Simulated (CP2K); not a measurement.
# As2 (SMILES [As]#[As]) at PBE/TZV2P-MOLOPT-PBE-GTH (core potential)

Aim: the energy change on altering one bond length of As2 at PBE/TZV2P-MOLOPT-PBE-GTH (core potential), from 2 runs. 

The calculation is run with CP2K 2026.2.

## (1) The structure to begin with

The species is As2 (2 atoms), meant as a singlet with charge 0. As SMILES, `[As]#[As]`. The coordinates come from a PBE0-D4/def2-TZVP relaxation.

Bond lengths: As1–As2 2.089 Å.

## (2) The energy at PBE/TZV2P-MOLOPT-PBE-GTH (core potential)

The input, mol.inp:

```
&GLOBAL
  PROJECT mol
  RUN_TYPE ENERGY
  PRINT_LEVEL MEDIUM
&END GLOBAL

&FORCE_EVAL
  METHOD QUICKSTEP
  &DFT
    BASIS_SET_FILE_NAME BASIS_MOLOPT_UZH
    POTENTIAL_FILE_NAME POTENTIAL_UZH
    ! Quickstep
    &QS
      METHOD GPW
      EPS_DEFAULT 1.0E-10
    &END QS
    ! plane-wave cutoff in Ry
    &MGRID
      CUTOFF 400
      REL_CUTOFF 50
      NGRIDS 4
    &END MGRID
    &POISSON
      PERIODIC NONE
      POISSON_SOLVER WAVELET
    &END POISSON
    ! self-consistent field
    &SCF
      SCF_GUESS ATOMIC
      EPS_SCF 1.0E-06
      MAX_SCF 40
      &OT
        MINIMIZER DIIS
        PRECONDITIONER FULL_ALL
      &END OT
      &OUTER_SCF
        EPS_SCF 1.0E-06
        MAX_SCF 5
      &END OUTER_SCF
    &END SCF
    &XC
      &XC_FUNCTIONAL PBE
      &END XC_FUNCTIONAL
    &END XC
    &PRINT
      &MOMENTS
        PERIODIC F
        REFERENCE COM
        MAX_MOMENT 1
      &END MOMENTS
      &MO_CUBES
        NLUMO 3
        NHOMO -1
        WRITE_CUBE F
      &END MO_CUBES
      &HIRSHFELD OFF
      &END HIRSHFELD
    &END PRINT
  &END DFT
  ! structure
  &SUBSYS
    ! vacuum box
    &CELL
      ABC 12.1 12.1 12.1
      PERIODIC NONE
    &END CELL
    &COORD
      As     0.000000     0.000000     0.002480
      As     0.000000     0.000000     2.091490
    &END COORD
    &TOPOLOGY
      &CENTER_COORDINATES
      &END CENTER_COORDINATES
    &END TOPOLOGY
    &KIND As
      BASIS_SET TZV2P-MOLOPT-PBE-GTH-q5
      POTENTIAL GTH-PBE-q5
    &END KIND
  &END SUBSYS
&END FORCE_EVAL
```

Launch:

```
$ OMP_NUM_THREADS=1 cp2k.psmp -i mol.inp -o mol.out
```

The log of the run:

```text
CP2K| version string:                                       CP2K version 2026.2
 CP2K| Input file name                                                   mol.inp

 GLOBAL| Basis set file name                                    BASIS_MOLOPT_UZH
 GLOBAL| Potential file name                                       POTENTIAL_UZH
 GLOBAL| Coordinate file name                                      __STD_INPUT__
 GLOBAL| Method name                                                        CP2K
 GLOBAL| Project name                                                        mol
 GLOBAL| Run type                                                         ENERGY
 GLOBAL| FFT library                                                       FFTW3
 GLOBAL| Diagonalization library                                       ScaLAPACK
 GLOBAL| Global print level                                               MEDIUM
 GLOBAL| Total number of message passing processes                             1
 GLOBAL| Number of threads for this process                                    1
 GLOBAL| CPU model name                                                  UNKNOWN

 CELL| Volume [angstrom^3]:                                          1771.561000
 CELL| Vector a [angstrom]:      12.100     0.000     0.000   |a| =    12.100000
 CELL| Vector b [angstrom]:       0.000    12.100     0.000   |b| =    12.100000
 CELL| Vector c [angstrom]:       0.000     0.000    12.100   |c| =    12.100000
 CELL| Angle (b,c), alpha [degree]:                                    90.000000
 CELL| Angle (a,c), beta  [degree]:                                    90.000000
 CELL| Angle (a,b), gamma [degree]:                                    90.000000
 CELL| Numerically orthorhombic:                                             YES
 CELL| Periodicity                                                          NONE

 GENERATE|  Preliminary Number of Bonds generated:                             0
 GENERATE|  Achieved consistency in connectivity generation.

 DFT| Spin restricted Kohn-Sham (RKS) calculation                            RKS
 DFT| Multiplicity                                                             1
 DFT| Number of spin states                                                    1
 DFT| Charge                                                                   0
 DFT| Self-interaction correction (SIC)                                       NO
 DFT| Cutoffs: density                                              1.000000E-10
 DFT|          gradient                                             1.000000E-10
 DFT|          tau                                                  1.000000E-10
 DFT|          cutoff_smoothing_range                               0.000000E+00
 DFT| XC density smoothing                                                  NONE
 DFT| XC derivatives                                                          PW

 FUNCTIONAL| PBE:

 QS| Method:                                                                 GPW
 QS| Density plane wave grid type                        NON-SPHERICAL FULLSPACE
 QS| Number of grid levels:                                                    4
 QS| Density cutoff [a.u.]:                                                200.0
 QS| Multi grid cutoff [a.u.]: 1) grid level                               200.0
 QS|                           2) grid level                                66.7
 QS|                           3) grid level                                22.2
 QS|                           4) grid level                                 7.4
 QS| Grid level progression factor:                                          3.0
 QS| Relative density cutoff [a.u.]:                                        25.0
 QS| Interaction thresholds: eps_pgf_orb:                                1.0E-05
 QS|                         eps_filter_matrix:                          0.0E+00
 QS|                         eps_core_charge:                            1.0E-12
 QS|                         eps_rho_gspace:                             1.0E-10
 QS|                         eps_rho_rspace:                             1.0E-10
 QS|                         eps_gvg_rspace:                             1.0E-05
 QS|                         eps_ppl:                                    1.0E-02
 QS|                         eps_ppnl:                                   1.0E-07

 ATOMIC KIND INFORMATION

  1. Atomic kind: As                                    Number of atoms:       2

     Orbital Basis Set                                   TZV2P-MOLOPT-PBE-GTH-q5

       Number of orbital shell sets:                                           1
       Number of orbital shells:                                               9
       Number of primitive Cartesian functions:                                4
       Number of Cartesian basis functions:                                   34
       Number of spherical basis functions:                                   29
       Norm type:                                                              2

       Atomic covalent radius [Angstrom]:                                  1.200

       Atomic van der Waals radius [Angstrom]:                             1.850

     GTH Potential information for                                    GTH-PBE-q5
       Gaussian exponent of the core charge distribution:               1.845000
       Electronic configuration (s p d ...):                       2   3   0   0

 MOLECULE KIND INFORMATION

 All atoms are their own molecule, skipping detailed information

 TOTAL NUMBERS AND MAXIMUM NUMBERS

[... 96 lines left out ...]
                  Iteration          Convergence                     Energy [au]
[... 7 lines left out ...]
 Energy components [Hartree]           Total Energy ::           -6.040610310288
                                        Band Energy ::           -1.507410648773
                                     Kinetic Energy ::            2.158308947000
                                   Potential Energy ::           -8.198919257288
[... 1 line left out ...]
                                        Core Energy ::           -9.605726478557
                                          XC Energy ::           -1.391160667860
                                     Coulomb Energy ::            4.956276836129
                       Total Pseudopotential Energy ::          -11.827596325767
                       Local Pseudopotential Energy ::          -12.647516033148
                    Nonlocal Pseudopotential Energy ::            0.819919707381
[... 33 lines left out ...]
  Step     Update method      Time    Convergence         Total energy    Change
[... 7 lines left out ...]
  Leaving inner SCF loop after reaching    40 steps.

  Electronic density on regular grids:        -10.0000000000        0.0000000000
  Core density on regular grids:                9.9999999976       -0.0000000024
  Total charge density on r-space grids:       -0.0000000024
  Total charge density g-space grids:          -0.0000000024

  Overlap energy of the core charge distribution:               0.00000052084544
  Self energy of the core charge distribution:                -27.09432257439899
  Core Hamiltonian energy:                                      5.97803586385945
  Hartree energy:                                              11.59016517190772
  Exchange-correlation energy:                                 -3.03282192554252

  Total energy:                                               -12.55894294332889

  outer SCF iter =    1 RMS gradient =   0.66E-05 energy =        -12.5589429433

  ----------------------------------- OT ---------------------------------------
  Minimizer      : DIIS                : direct inversion
                                         in the iterative subspace
                                         using   7 DIIS vectors
                                         safer DIIS on
  Preconditioner : FULL_ALL            : diagonalization, state selective
  Precond_solver : DEFAULT
  stepsize       :    0.15000000                  energy_gap     :    0.08000000
  eps_taylor     :   0.10000E-15                  max_taylor     :             4
  ----------------------------------- OT ---------------------------------------

  Step     Update method      Time    Convergence         Total energy    Change
  ------------------------------------------------------------------------------
     1 OT DIIS     0.15E+00    5.7     0.00000245       -12.5589429438 -4.24E-10
     2 OT DIIS     0.15E+00    2.8     0.00000364       -12.5589429438 -6.74E-11
     3 OT DIIS     0.15E+00    2.8     0.00000140       -12.5589429439 -7.20E-11
     4 OT DIIS     0.15E+00    2.9     0.00000008       -12.5589429439 -2.30E-11

  *** SCF run converged in     4 steps ***

  Electronic density on regular grids:        -10.0000000000        0.0000000000
  Core density on regular grids:                9.9999999976       -0.0000000024
  Total charge density on r-space grids:       -0.0000000024
  Total charge density g-space grids:          -0.0000000024

  Overlap energy of the core charge distribution:               0.00000052084544
  Self energy of the core charge distribution:                -27.09432257439899
  Core Hamiltonian energy:                                      5.97804623834485
  Hartree energy:                                              11.59015745245813
  Exchange-correlation energy:                                 -3.03282458116460

  Total energy:                                               -12.55894294391517

  outer SCF iter =    2 RMS gradient =   0.84E-07 energy =        -12.5589429439
  outer SCF loop converged in   2 iterations or   44 steps

 !-----------------------------------------------------------------------------!
                     Mulliken Population Analysis

 #  Atom  Element  Kind  Atomic population                           Net charge
       1     As       1          5.000000                             -0.000000
       2     As       1          5.000000                              0.000000
 # Total charge                             10.000000                  0.000000

 !-----------------------------------------------------------------------------!

 ELECTRIC/MAGNETIC MOMENTS
  Reference Point [Bohr]             11.43284310     11.43284310     11.43284310
  Charges
    Electronic=    -10.00000000    Core=    10.00000000    Total=     0.00000000
  Dipoles are based on the traditional operator.
  Dipole moment [Debye]
    X=  0.1096348E-05 Y=  0.3814120E-06 Z= -0.4530794E-06  Total=      0.0000012

  Eigenvalues of the occupied subspace spin            1
 ---------------------------------------------
      -0.61933805     -0.45339067     -0.24756394     -0.23787700
      -0.23787700
 Fermi Energy [eV] :   -6.472962

  Using OT eigensolver for additional unoccupied orbitals spin            1
  Lowest Eigenvalues of the unoccupied subspace spin            1
 -----------------------------------------------------
 OT| Eigensolver reached convergence in 157 iterations
      -0.12155870     -0.12155870      0.01422569

 HOMO - LUMO gap [eV] :    3.165182

 ENERGY| Total FORCE_EVAL ( QS ) energy [hartree]            -12.558942943915174

 MEMORY| Estimated peak process memory [MiB]                                1113

 -------------------------------------------------------------------------------
 ----                             MULTIGRID INFO                            ----
 -------------------------------------------------------------------------------
 count for grid        1:              0          cutoff [a.u.]          200.00
 count for grid        2:           3996          cutoff [a.u.]           66.67
 count for grid        3:            981          cutoff [a.u.]           22.22
 count for grid        4:            399          cutoff [a.u.]            7.41
 total gridlevel count  :           5376

 -------------------------------------------------------------------------------
 -                                                                             -
 -                                T I M I N G                                  -
 -                                                                             -
 -------------------------------------------------------------------------------
 SUBROUTINE                       CALLS  ASD         SELF TIME        TOTAL TIME
                                MAXIMUM       AVERAGE  MAXIMUM  AVERAGE  MAXIMUM
 CP2K                                 1  1.0    0.190    0.190  129.395  129.395
 qs_energies                          1  2.0    0.000    0.000  128.310  128.310
 scf_env_do_scf                       1  3.0    0.000    0.000  127.036  127.036
 scf_env_do_scf_inner_loop           44  4.0    0.003    0.003  121.040  121.040
 qs_ks_update_qs_env                 46  5.0    0.000    0.000  112.947  112.947
 rebuild_ks_matrix                   44  6.0    0.000    0.000  112.945  112.945
 qs_ks_build_kohn_sham_matrix        44  7.0    0.006    0.006  112.945  112.945
 fft_wrap_pw1pw2                    842 10.1    0.015    0.015   74.279   74.279
 fft_wrap_pw1pw2_200                575 11.4   10.215   10.215   71.904   71.904
 qs_vxc_create                       44  8.0    0.001    0.001   64.066   64.066
 xc_vxc_pw_create                    44  9.0    0.747    0.747   64.065   64.065
 xc_rho_set_and_dset_create          44 10.0    0.501    0.501   36.812   36.812
 xc_pw_derive                       264 11.0    0.003    0.003   35.784   35.784
 pw_poisson_solve                    44  8.0    2.377    2.377   35.601   35.601
 fft3d_s                            843 12.1   34.050   34.050   34.060   34.060
 -------------------------------------------------------------------------------

 -------------------------------------------------------------------------------
```

Wall time 2.2 min (1 thread of Arm Neoverse V1, shared host); peak memory 1.2 GiB.

[end of part 1 of 2]
